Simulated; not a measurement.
# B: a trial structure relaxed

Where does this trial cell of B go when cell and atoms are let free?

Method: DFT PBE, scalar-relativistic, plane waves, PAW.

### Step 1. Starting point

It takes space group P4/mmm (No. 123, tetragonal). The conventional cell has a = 1.698 Å, b = 1.698 Å, c = 18.000 Å, α = 90.00°, β = 90.00°, γ = 90.00°. B (site symmetry 4mm) has 4 B at 1.70 Å in its first shell of neighbours.

Coordinates:

```cif
data_structure
_symmetry_space_group_name_H-M 'P 1'
_symmetry_Int_Tables_number 1
_cell_length_a 1.6980
_cell_length_b 1.6980
_cell_length_c 18.0000
_cell_angle_alpha 90.000
_cell_angle_beta 90.000
_cell_angle_gamma 90.000
_cell_volume 51.90
loop_
_atom_site_label
_atom_site_type_symbol
_atom_site_fract_x
_atom_site_fract_y
_atom_site_fract_z
_atom_site_occupancy
B1 B 0.50000 0.50000 0.40285 1
B2 B 0.50000 0.50000 0.59715 1
```

A structure generator made this guess: random sheet by layer group and Wyckoff sites. Its size is a rough estimate.

It is a sheet, periodic along a and b, with vacuum along c; volumes and pressures of the box carry no meaning, and space groups named for it are those of the box.

### Step 2. Probe: one point on a coarse mesh

input.yaml reads:

```yaml
crystal:
  lattice:
    - [1.698004, 0.0, 0.0]
    - [0.0, 1.698004, 0.0]
    - [0.0, 0.0, 18.0]
  atoms:
    - { symbol: B, position: [0.5, 0.5, 0.40284999] }
    - { symbol: B, position: [0.5, 0.5, 0.59715001] }
  periodic: [true, true, false]
basis:
  ecutwfc: 420
kpoints:
  mp_grid: { grid: [10, 10, 1] }
hamiltonian:
  xc: pbe
scf:
  occupations: { method: gaussian, width: 0.1 }
  lower_state_search: "off"
output:
  forces: true
  stress: true
  eigenvalues: true
```

Launch:

```console
$ dft run input.yaml --threads 1 --pin off --max-ram 2560MiB --backend cpu --events-out ev --progress --plain --runs-dir out
```

The program printed, cut to the lines that bear on the results:

```text
Warning: crystal.periodic: the lattice vector that does not repeat stood 0.000° off the slab's normal, 18.000 Å along it as the deck builds it. The run solves the slab on a vector along the normal, 30.795 Å long, with every atom where it was (on the deck's vector they left 14.50 Å outside [...]
Warning: RAYON_NUM_THREADS=1 ignored (pool sized by the plan → 1); use --threads N
[...]
Pseudopotentials: kind: paw
Pseudopotential: B, paw, valence charge 3, recommended cutoff 420 eV (normal), B.paw
Functional definition: PBE
[...]
Crystal: 2 atoms, lattice volume = 88.788 Å³
Basis set: ecut = 420 eV, 1679 PW (Γ), exchange–correlation on 24×24×432 points (8 copies of the dense FFT grid, shifted against one another)
Bands: 7, of which v1, the nominal top of the filled ones, is band 3 counted from 1 (2 counted from 0)
Symmetry: 16 space group operations
[...]
SCF converged after 7 iterations
an eigenvalue changed by more than its tolerance at an iteration that met the thresholds in force, so the SCF went on 1 time: the last check found none over its tolerance
Free energy (F): -308.539182 eV
[...]
E sigma→0 (E₀):  -308.535974 eV
Entropy (-TS):   -0.006417 eV (-3.208 meV/atom)
Fermi energy:    -4.817928 eV
[...]
--- Forces (eV/Å), atoms counted from 1 ---
  atom   1  B     -0.00000000     0.00000000    -0.11543527
  atom   2  B     -0.00000000     0.00000000     0.11543527
[...]
--- 2D stress c σ (N/m, compression-positive) ---
        8.790494      -0.000000       0.000000
       -0.000000       8.790494       0.000000
        0.000000       0.000000       0.000000
  P = ½ c Tr σ = 8.7905 N/m
--- Band table (eV; the first three rows and the last of 21) ---
  k-point 0: bands = ["-19.3208", "-19.0667", "-10.8926", "-9.6263", "-1.0670 (-1.0672°)", "-0.5708", "0.4340"]
[...]
  ° read free of the cell's end (the report's vacuum.weakly_bound_levels)
```

Wall time 3 s (1 thread of Arm Neoverse N1, shared host); peak memory 0.28 GiB.

From the probe: largest force 0.12 eV/Å, gap on this mesh none (metal). A guess like this is first relaxed loosely on the coarse mesh.

### Step 3. A loose first relaxation

input.yaml, as its differences from that of step 2:

```diff
@@ -22 +22,6 @@
   eigenvalues: true
+relax:
+  adjacent_minimum: "off"
+  f_tol: 0.04
+  max_steps: 70
+  cell: { stress_2d_tol: 0.16 }
```

Launch:

```console
$ dft run input.yaml --threads 1 --pin off --max-ram 2560MiB --backend cpu --events-out ev --progress --plain --runs-dir out
```

The program printed:

```text
Warning: crystal.periodic: the lattice vector that does not repeat stood 0.000° off the slab's normal, 18.000 Å along it as the deck builds it. The run solves the slab on a vector along the normal, 30.795 Å long, with every atom where it was (on the deck's vector they left 14.50 Å outside them, and the widest stretch free of ions among them is 3.50 Å). A fractional position that the run reports is one of the run's cell, which starts as this one, and not of the deck's: it goes into a deck with that cell's vectors. The slab on that cell runs as it stands in a deck that lists each atom with its symbol and moment, types crystal.periodic and leaves out crystal.checkpoint, crystal.saddle_side, crystal.structure_sha256, crystal.space_group, crystal.setting, crystal.reduce_to_primitive, crystal.supercell, crystal.defects and each atom's wyckoff. Where those keys changed the vectors of the plane, lay the indices of each lattice_plane and lattice_line anew on these rows. Along the normal they count this vector already. An outside_sphere can name other atoms there (type this run's as sites). In the order of the run's atom list the slab is: crystal.lattice: [[1.698004, 0.0, 0.0], [0.0, 1.698004, 0.0], [0.0, 0.0, 30.79480072]]; position: [0.49999999999999994, 0.49999999999999994, 0.2354715617721328]; position: [0.49999999999999994, 0.49999999999999994, 0.34904269320434816];
Warning: RAYON_NUM_THREADS=1 ignored (pool sized by the plan → 1); use --threads N
crystal.periodic: the lattice vector that does not repeat stood 0.000° off the slab's normal, 18.000 Å along it as the deck builds it. The run solves the slab on a vector along the normal, 30.795 Å long, with every atom where it was (on the deck's vector they left 14.50 Å outside them, and the widest stretch free of ions among them is 3.50 Å). A fractional position that the run reports is one of the run's cell, which starts as this one, and not of the deck's: it goes into a deck with that cell's vectors. The slab on that cell runs as it stands in a deck that lists each atom with its symbol and moment, types crystal.periodic and leaves out crystal.checkpoint, crystal.saddle_side, crystal.structure_sha256, crystal.space_group, crystal.setting, crystal.reduce_to_primitive, crystal.supercell, crystal.defects and each atom's wyckoff. Where those keys changed the vectors of the plane, lay the indices of each lattice_plane and lattice_line anew on these rows. Along the normal they count this vector already. An outside_sphere can name other atoms there (type this run's as sites). In the order of the run's atom list the slab is: crystal.lattice: [[1.698004, 0.0, 0.0], [0.0, 1.698004, 0.0], [0.0, 0.0, 30.79480072]]; position: [0.49999999999999994, 0.49999999999999994, 0.2354715617721328]; position: [0.49999999999999994, 0.49999999999999994, 0.34904269320434816];
Engine: dft, aarch64-unknown-linux-gnu
[... 3 set-up lines as earlier in the session ...]
  parameter kappa = 0.804
  parameter beta = 0.06672455060314922
  exchange = pbe_x(kappa = kappa, mu = beta*pi^2/3)
  correlation = pbe_c(beta = beta)
Crystal: 2 atoms, lattice volume = 88.788 Å³
Basis set: ecut = 420 eV, 1679 PW (Γ), exchange–correlation on 24×24×432 points (8 copies of the dense FFT grid, shifted against one another)
Bands: 7, of which v1, the nominal top of the filled ones, is band 3 counted from 1 (2 counted from 0)
[... 1 set-up line as earlier in the session ...]
Space group: P4/mmm (ITA 123), of the structure as read, at distance tolerance 4.5e-5 Å
k-points: 21 of 100
Non-local potential: B, projectors of the file, l = 0: 2, l = 1: 2, l = 2: 1
PAW form: soft (Blöchl's): semilocal exchange-correlation on the pseudo side does not see the compensation charge
PAW one-centre angular grid: B, 110 points (default); XC on 64 Gauss nodes
Initial density: superposition of atomic densities (neutral atoms: chi_scale 0, normalization atom), corrected by the library's trained network
Initial wavefunctions: pseudopotential atomic-orbital guess
Functional: x = pbe(κ = 0.804, μ = 0.2195149727645171), c = pbe(β = 0.06672455060314922)
SCF iter   1: F=—  HF=-308.542096 eV  |F-HF|=—  |Δ(HF+E_count)|=         —  Δρ=2.26e-3  dr2=2.00e-2  ethr=1.77e-3  ⟨swp⟩=8.5  Hψ=1760  notcnv=0
preconditioner: auto → LDOS  [metal: Δε(μ)=0.035 eV  Ē_g=12.217 eV  σ=0.100 eV  W_gap=0.19  n_scr=16 (ndim 8)  ℏωp=9.7 eV  f_vac=0.737  D(μ)=1.59/eV (n_scr^D=16)  β→1.0]
SCF iter   2: F=—  HF=-308.537308 eV  |F-HF|=—  |Δ(HF+E_count)|=   4.79e-3  Δρ=1.38e-3  dr2=8.45e-4  ethr=3.34e-4  ⟨swp⟩=3.0  Hψ=421  notcnv=0  defer=6
SCF iter   3: F=—  HF=-308.539140 eV  |F-HF|=—  |Δ(HF+E_count)|=   1.83e-3  Δρ=2.45e-4  dr2=1.49e-4  ethr=1.41e-5  ⟨swp⟩=2.9  Hψ=303  notcnv=0  defer=6
SCF iter   4: F=—  HF=-308.539177 eV  |F-HF|=—  |Δ(HF+E_count)|=   3.64e-5  Δρ=7.12e-5  dr2=1.52e-6  ethr=2.48e-6  ⟨swp⟩=2.1  Hψ=213  notcnv=0  defer=6
SCF iter   5: F=—  HF=-308.539182 eV  |F-HF|=—  |Δ(HF+E_count)|=   5.24e-6  Δρ=1.33e-5  dr2=8.71e-8  ethr=2.53e-8  ⟨swp⟩=3.3  Hψ=283  notcnv=0  defer=6
iter 6 did not close the SCF: its close was put off until two iterations running show no level that it waits for move by more than its bar (scf_convergence_deferred on its scf_iter line)
SCF iter   6: F=-308.539182 eV  HF=-308.539182 eV  |F-HF|=4.79e-8  |Δ(HF+E_count)|=   3.87e-7  Δρ=2.32e-6  dr2=4.96e-9  ethr=1.45e-9  ⟨swp⟩=9.0  Hψ=1105  notcnv=0
iter 7 did not close the SCF: its close was put off until two iterations running show no level that it waits for move by more than its bar (scf_convergence_deferred on its scf_iter line)
SCF iter   7: F=-308.539182 eV  HF=-308.539182 eV  |F-HF|=3.37e-9  |Δ(HF+E_count)|=   4.72e-8  Δρ=2.63e-7  dr2=1.36e-10  ethr=8.26e-11  ⟨swp⟩=4.0  Hψ=708  notcnv=0
SCF iter   8: F=-308.539182 eV  HF=-308.539182 eV  |F-HF|=8.69e-11  |Δ(HF+E_count)|=   3.35e-9  Δρ=4.23e-8  dr2=1.32e-12  ethr=2.27e-12  ⟨swp⟩=2.6  Hψ=589  notcnv=0
SCF 1 converged in 8 iterations: F = -308.539182 eV  dr2 = 1.32e-12
relax step   1: F+E_penalty+E_count = -308.53918236 eV  Δ(F+E_penalty+E_count) = +0.000e0 eV  max|allowed force component| = 1.154e-1 eV/Å  Δτ_max = 0.0000 Å  P = +8.790 N/m  Ω = 88.788 Å³  fix = [c, alpha, beta]  reactions: c +0.000 N/m  (8 SCF iters, dr2 threshold 1.00e-7 eV, accepted)
Crystal: 2 atoms, lattice volume = 90.295 Å³
Basis set: ecut = 420 eV, 1719 PW (Γ), exchange–correlation on 24×24×432 points (8 copies of the dense FFT grid, shifted against one another)
Initial density: handed on by an earlier stage of this run
Initial wavefunctions: those handed on with the density
SCF iter   1: F=—  HF=-308.690086 eV  |F-HF|=—  |Δ(HF+E_count)|=         —  Δρ=1.49e-2  dr2=4.73e-1  ethr=3.10e-3  ⟨swp⟩=8.0  Hψ=1587  notcnv=0
preconditioner: auto → LDOS  [insulator: Δε(μ)=0.230 eV  Ē_g=12.025 eV  σ=0.100 eV  W_gap=0.90  n_scr=16 (ndim 8)  ℏωp=9.6 eV  f_vac=0.718  D(μ)=0.43/eV (n_scr^D=8)  ε∞_Penn≈1.6  β→1.0]
SCF iter   2: F=—  HF=-308.674893 eV  |F-HF|=—  |Δ(HF+E_count)|=   1.52e-2  Δρ=1.11e-2  dr2=4.57e-1  ethr=3.10e-3  ⟨swp⟩=3.7  Hψ=540  notcnv=0  defer=7
SCF iter   3: F=—  HF=-308.586497 eV  |F-HF|=—  |Δ(HF+E_count)|=   8.84e-2  Δρ=1.72e-3  dr2=1.56e-3  ethr=3.10e-3  ⟨swp⟩=3.6  Hψ=320  notcnv=0  defer=7
SCF iter   4: F=—  HF=-308.586642 eV  |F-HF|=—  |Δ(HF+E_count)|=   1.45e-4  Δρ=1.95e-4  dr2=1.21e-5  ethr=2.61e-5  ⟨swp⟩=3.2  Hψ=310  notcnv=0  defer=7
SCF iter   5: F=—  HF=-308.586675 eV  |F-HF|=—  |Δ(HF+E_count)|=   3.33e-5  Δρ=3.26e-5  dr2=2.35e-7  ethr=2.02e-7  ⟨swp⟩=3.1  Hψ=284  notcnv=0  defer=7
iter 6 did not close the SCF: its close was put off until two iterations running show no level that it waits for move by more than its bar (scf_convergence_deferred on its scf_iter line)
SCF iter   6: F=-308.586677 eV  HF=-308.586677 eV  |F-HF|=3.17e-8  |Δ(HF+E_count)|=   1.64e-6  Δρ=1.87e-6  dr2=3.20e-9  ethr=3.33e-9  ⟨swp⟩=13.0  Hψ=1173  notcnv=0
iter 7 did not close the SCF: its close was put off until two iterations running show no level that it waits for move by more than its bar (scf_convergence_deferred on its scf_iter line)
SCF iter   7: F=-308.586677 eV  HF=-308.586677 eV  |F-HF|=6.42e-10  |Δ(HF+E_count)|=   3.21e-8  Δρ=2.30e-7  dr2=8.14e-11  ethr=5.34e-11  ⟨swp⟩=3.0  Hψ=623  notcnv=0
SCF iter   8: F=-308.586677 eV  HF=-308.586677 eV  |F-HF|=1.96e-11  |Δ(HF+E_count)|=  6.44e-10  Δρ=1.76e-8  dr2=1.03e-13  ethr=1.36e-12  ⟨swp⟩=1.4  Hψ=493  notcnv=0
SCF 2 converged in 8 iterations: F = -308.586677 eV  dr2 = 1.03e-13
relax step   2: F+E_penalty+E_count = -308.58667714 eV  Δ(F+E_penalty+E_count) = -4.749e-2 eV  max|allowed force component| = 4.306e-2 eV/Å  Δτ_max = 0.1924 Å  P = +4.008 N/m  Ω = 90.295 Å³  energy of the carried Pulay correction = -5.865e-4 eV  fix = [c, alpha, beta]  reactions: c +0.000 N/m  (8 SCF iters, dr2 threshold 2.00e-7 eV, accepted)
Crystal: 2 atoms, lattice volume = 91.506 Å³
Basis set: ecut = 420 eV, 1743 PW (Γ), exchange–correlation on 24×24×432 points (8 copies of the dense FFT grid, shifted against one another)
iter 1 solved again at ethr=2.68e-3 eV; its pass at ethr=3.10e-3 eV (dr2=1.61e-1 eV) is discarded
SCF iter   1: F=—  HF=-308.635417 eV  |F-HF|=—  |Δ(HF+E_count)|=         —  Δρ=8.71e-3  dr2=1.62e-1  ethr=2.68e-3  ⟨swp⟩=1.1  Hψ=1821  notcnv=0
preconditioner: auto → LDOS  [insulator: Δε(μ)=0.262 eV  Ē_g=11.899 eV  σ=0.100 eV  W_gap=0.94  n_scr=16 (ndim 8)  ℏωp=9.5 eV  f_vac=0.713  D(μ)=0.30/eV (n_scr^D=6)  ε∞_Penn≈1.6  β→1.0]
SCF iter   2: F=—  HF=-308.633584 eV  |F-HF|=—  |Δ(HF+E_count)|=   1.83e-3  Δρ=6.61e-3  dr2=1.71e-1  ethr=2.68e-3  ⟨swp⟩=3.4  Hψ=406  notcnv=0  defer=3
SCF iter   3: F=—  HF=-308.599497 eV  |F-HF|=—  |Δ(HF+E_count)|=   3.41e-2  Δρ=8.91e-4  dr2=4.11e-4  ethr=2.68e-3  ⟨swp⟩=2.8  Hψ=288  notcnv=0  defer=3
SCF iter   4: F=—  HF=-308.599500 eV  |F-HF|=—  |Δ(HF+E_count)|=   2.89e-6  Δρ=1.44e-4  dr2=1.81e-5  ethr=6.85e-6  ⟨swp⟩=3.1  Hψ=302  notcnv=0  defer=4
SCF iter   5: F=—  HF=-308.599509 eV  |F-HF|=—  |Δ(HF+E_count)|=   8.80e-6  Δρ=1.47e-5  dr2=8.13e-8  ethr=3.33e-9  ⟨swp⟩=11.0  Hψ=1379  notcnv=0
iter 6 did not close the SCF: its close was put off until two iterations running show no level that it waits for move by more than its bar (scf_convergence_deferred on its scf_iter line)
SCF iter   6: F=-308.599510 eV  HF=-308.599510 eV  |F-HF|=3.94e-9  |Δ(HF+E_count)|=   6.25e-7  Δρ=1.46e-6  dr2=1.99e-9  ethr=1.35e-9  ⟨swp⟩=5.0  Hψ=737  notcnv=0
SCF iter   7: F=-308.599510 eV  HF=-308.599510 eV  |F-HF|=5.25e-10  |Δ(HF+E_count)|=   3.82e-9  Δρ=1.41e-7  dr2=1.47e-11  ethr=3.31e-11  ⟨swp⟩=2.5  Hψ=616  notcnv=0
SCF 3 converged in 7 iterations: F = -308.599510 eV  dr2 = 1.47e-11
relax step   3: F+E_penalty+E_count = -308.59950972 eV  Δ(F+E_penalty+E_count) = -1.283e-2 eV  max|allowed force component| = 2.026e-2 eV/Å  Δτ_max = 0.1198 Å  P = +0.926 N/m  Ω = 91.506 Å³  energy of the carried Pulay correction = -1.051e-3 eV  fix = [c, alpha, beta]  reactions: c +0.000 N/m  (7 SCF iters, dr2 threshold 2.00e-7 eV, accepted)
[... 13 lines left out ...]
relax step   4: F+E_penalty+E_count = -308.60294677 eV  Δ(F+E_penalty+E_count) = -3.437e-3 eV  max|allowed force component| = 9.801e-3 eV/Å  Δτ_max = 0.1118 Å  P = +0.027 N/m  Ω = 91.848 Å³  energy of the carried Pulay correction = -1.181e-3 eV  fix = [c, alpha, beta]  reactions: c +0.000 N/m  (7 SCF iters, dr2 threshold 2.00e-7 eV, accepted)
[... 15 lines left out ...]
relax step   5: F+E_penalty+E_count = -308.60429016 eV  Δ(F+E_penalty+E_count) = -1.343e-3 eV  max|allowed force component| = 4.865e-3 eV/Å  Δτ_max = 0.0981 Å  P = -0.212 N/m  Ω = 91.934 Å³  energy of the carried Pulay correction = -1.214e-3 eV  fix = [c, alpha, beta]  reactions: c -0.000 N/m  (9 SCF iters, accepted)
[... 14 lines left out ...]
relax step   6: F+E_penalty+E_count = -308.60496466 eV  Δ(F+E_penalty+E_count) = -6.745e-4 eV  max|allowed force component| = 2.206e-3 eV/Å  Δτ_max = 0.0948 Å  P = -0.137 N/m  Ω = 91.897 Å³  energy of the carried Pulay correction = -1.199e-3 eV  fix = [c, alpha, beta]  reactions: c -0.000 N/m  (8 SCF iters, dr2 threshold 6.16e-8 eV, accepted)
[... 15 lines left out ...]
relax step   7: F+E_penalty+E_count = -308.60523058 eV  Δ(F+E_penalty+E_count) = -2.659e-4 eV  max|allowed force component| = 9.012e-4 eV/Å  Δτ_max = 0.0791 Å  P = -0.017 N/m  Ω = 91.844 Å³  energy of the carried Pulay correction = -1.179e-3 eV  fix = [c, alpha, beta]  reactions: c -0.000 N/m  (9 SCF iters, accepted)
[... 8 lines left out ...]
relax step   8: F+E_penalty+E_count = -308.60523058 eV  Δ(F+E_penalty+E_count) = +1.137e-13 eV  max|allowed force component| = 9.011e-4 eV/Å  Δτ_max = 0.0000 Å  P = -0.017 N/m  Ω = 91.844 Å³  energy of the carried Pulay correction = -1.179e-3 eV  fix = [c, alpha, beta]  reactions: c -0.000 N/m  (3 SCF iters, accepted)
Initial wavefunctions: pseudopotential atomic-orbital guess (no wavefunctions were taken with the density)
iter 1 solved again at ethr=2.08e-7 eV; its pass at ethr=3.10e-3 eV (dr2=1.25e-5 eV) is discarded
SCF iter   1: F=—  HF=-308.606587 eV  |F-HF|=—  |Δ(HF+E_count)|=         —  Δρ=5.45e-5  dr2=2.76e-7  ethr=2.08e-7  ⟨swp⟩=5.1  Hψ=2305  notcnv=0
preconditioner: auto → LDOS  [insulator: Δε(μ)=0.377 eV  Ē_g=11.873 eV  σ=0.100 eV  W_gap=0.99  n_scr=16 (ndim 8)  ℏωp=9.5 eV  f_vac=0.690  D(μ)=0.06/eV (n_scr^D=2)  ε∞_Penn≈1.6  β→1.0]
SCF iter   2: F=—  HF=-308.606591 eV  |F-HF|=—  |Δ(HF+E_count)|=   3.75e-6  Δρ=2.66e-6  dr2=4.57e-9  ethr=4.60e-9  ⟨swp⟩=2.4  Hψ=232  notcnv=0
SCF iter   3: F=—  HF=-308.606591 eV  |F-HF|=—  |Δ(HF+E_count)|=   1.41e-8  Δρ=4.99e-7  dr2=8.11e-10  ethr=1.87e-12  ⟨swp⟩=13.1  Hψ=1243  notcnv=0
SCF iter   4: F=—  HF=-308.606591 eV  |F-HF|=—  |Δ(HF+E_count)|=   4.64e-9  Δρ=2.49e-7  dr2=2.18e-10  ethr=1.35e-11  ⟨swp⟩=2.0  Hψ=184  notcnv=0
SCF iter   5: F=-308.606591 eV  HF=-308.606591 eV  |F-HF|=1.42e-10  |Δ(HF+E_count)|=  6.69e-10  Δρ=1.18e-7  dr2=5.02e-11  ethr=1.87e-12  ⟨swp⟩=5.8  Hψ=587  notcnv=0
SCF 9 converged in 5 iterations: F = -308.606591 eV  dr2 = 5.02e-11
relax step   9: F+E_penalty+E_count = -308.60659052 eV  Δ(F+E_penalty+E_count) = -1.360e-3 eV  max|allowed force component| = 8.950e-4 eV/Å  Δτ_max = 0.0000 Å  P = +0.042 N/m  Ω = 91.844 Å³  fix = [c, alpha, beta]  reactions: c +0.000 N/m  stress off target by 4.17e-2 N/m on what of the cell is left free  SCF on the basis re-selected at this cell (its energy is not comparable with the rows above)  (5 SCF iters)
basis re-selected at this cell: Δ(F+E_penalty+E_count) = -1.360e-3 eV, ΔP = +0.059 N/m vs the last step (what re-selecting the basis moved, of the pressure what is left beyond the Pulay correction that the steps carried, after the strain that the cell walked since its last selection, with what the two solves' SCF thresholds leave and, on support functions, any second-order correction that the steps lacked; it is no measure of the basis error at this ecutwfc). This SCF's stress stands 4.17e-2 N/m from its target on what of the cell is left free (relax.cell.stress_2d_tol is 1.60e-1 N/m) and its largest allowed force component is 8.95e-4 eV/Å (relax.f_tol is 4.00e-2 eV/Å): within both
SCF converged after 5 iterations
Free energy (F): -308.606591 eV
Harris-Foulkes:  -308.606591 eV  (|F-HF|=1.42e-10)
Internal energy: -308.606278 eV  (E = F + TS)
E sigma→0 (E₀):  -308.606434 eV
Entropy (-TS):   -0.000312 eV (-0.156 meV/atom)
Fermi energy:    -5.198575 eV
--- Per-component energies (eV) ---
  E_band       = -67.880303
  E_kinetic    = 91.713716
  E_local      = -5458.988555  (includes V_loc(G=0)·N_el)
  E_nonlocal   = 25.079023
  E_hartree    = 2676.221326
  E_xc         = -61.724626
  E_vxc        = -72.851280  (∫ρ·V_xc dr)
  E_paw        = -157.120062  (= ΣΔE_a)
  E_vpaw       = -5.275595  (= ΣTr[D̂ρ^β])
  E_aug_tail   = -0.000005  (compensation charges beyond the density's cutoff)
  E_ewald      = 2576.212905
  E_smearing   = -0.000312  (= −TS)
  E_closure    = -0.000000  (closes the sum)
  Σ components = -308.606591   (vs F -308.606591, Δ=0.00e0)
--- Forces (eV/Å), atoms counted from 1 ---
  atom   1  B     -0.00000000    -0.00000000    -0.00089501
  atom   2  B      0.00000000     0.00000000     0.00089501
  max |Σ_I F_I| component: 1.08e-19 eV/Å
--- 2D stress c σ (N/m, compression-positive) ---
        0.041718       0.000000      -0.000000
        0.000000       0.041718      -0.000000
       -0.000000      -0.000000       0.000000
  P = ½ c Tr σ = 0.0417 N/m
--- Band table (eV; the first three rows and the last of 21) ---
  k-point 0: bands = ["-19.0198", "-19.0055", "-10.1983", "-10.0137", "-1.3523 (-1.3526°)", "-0.6987", "0.0971"]
  k-point 1: bands = ["-18.6620", "-18.6482", "-9.7233", "-9.5404", "-0.8862 (-0.8864°)", "-0.2128", "0.5891"]
  k-point 2: bands = ["-17.6026", "-17.5905", "-8.3114", "-8.1346", "0.4236 (0.4235°)", "1.1861", "2.0438"]
  k-point 20: bands = ["-4.8605", "-4.8605", "-4.8595", "-4.8595", "6.3865", "6.4120", "6.9793"]
  ° read free of the cell's end (the report's vacuum.weakly_bound_levels)
--- Relaxed structure (8 steps of the walk, 8 accepted, 1 SCFs on fresh bases) ---
  F+E_penalty+E_count = -308.60659052 eV   max|allowed force component| = 8.950e-4 eV/Å   (the final SCF, on the basis selected at the relaxed cell)
  cell:  # Å, volume = 91.8445 Å³
    - [1.7269818711020806, 2.932159431051426e-34, 1.5821108932743977e-131]
    - [2.932159431051426e-34, 1.7269818711020806, 1.4680538234298712e-131]
    - [2.8692976974922477e-130, 2.66244513786522e-130, 30.79480072]
  atoms:
    - { symbol: B, position: [0.49999999999999983, 0.49999999999999983, 0.21286893968838125] }
    - { symbol: B, position: [0.49999999999999983, 0.49999999999999983, 0.3716453152880996] }
```

Run time: 29 s. Hardware: 1 thread of Arm Neoverse N1, shared host; peak memory 0.3 GiB.

Step by step:

| step | energy from step 1 (eV/cell) | largest force component (eV/Å) | area (Å²) |
| --- | --- | --- | --- |
| 1 | 0.0000 | 0.1154 | 2.883 |
| 2 | -0.0475 | 0.0431 | 2.932 |
| 3 | -0.0603 | 0.0203 | 2.971 |
| 4 | -0.0638 | 0.0098 | 2.983 |
| 5 | -0.0651 | 0.0049 | 2.985 |
| 6 | -0.0658 | 0.0022 | 2.984 |
| 7 | -0.0660 | 0.0009 | 2.982 |
| 8 | -0.0660 | 0.0009 | 2.982 |
| 9 | -0.0674 | 0.0009 | 2.982 |

Step 1 is the start. The plane-wave basis is chosen anew at step 9, where the geometry repeats and the energy can jump. The program itself set the box along c to 30.8 Å, to cut off the images.

|  | before | after |
| --- | --- | --- |
| a (Å) | 1.698 | 1.727 |
| b (Å) | 1.698 | 1.727 |
| γ (°) | 90.0 | 90.0 |
| area (Å²/atom) | 1.44 | 1.49 |
| thickness between outermost nuclei (Å) | 3.50 | 4.89 |
| shortest distance (Å) | 1.698 | 1.727 |
| layer group | p4/mmm (No. 61) | p4/mmm (No. 61) |

(Continued in part 2 of 3.)
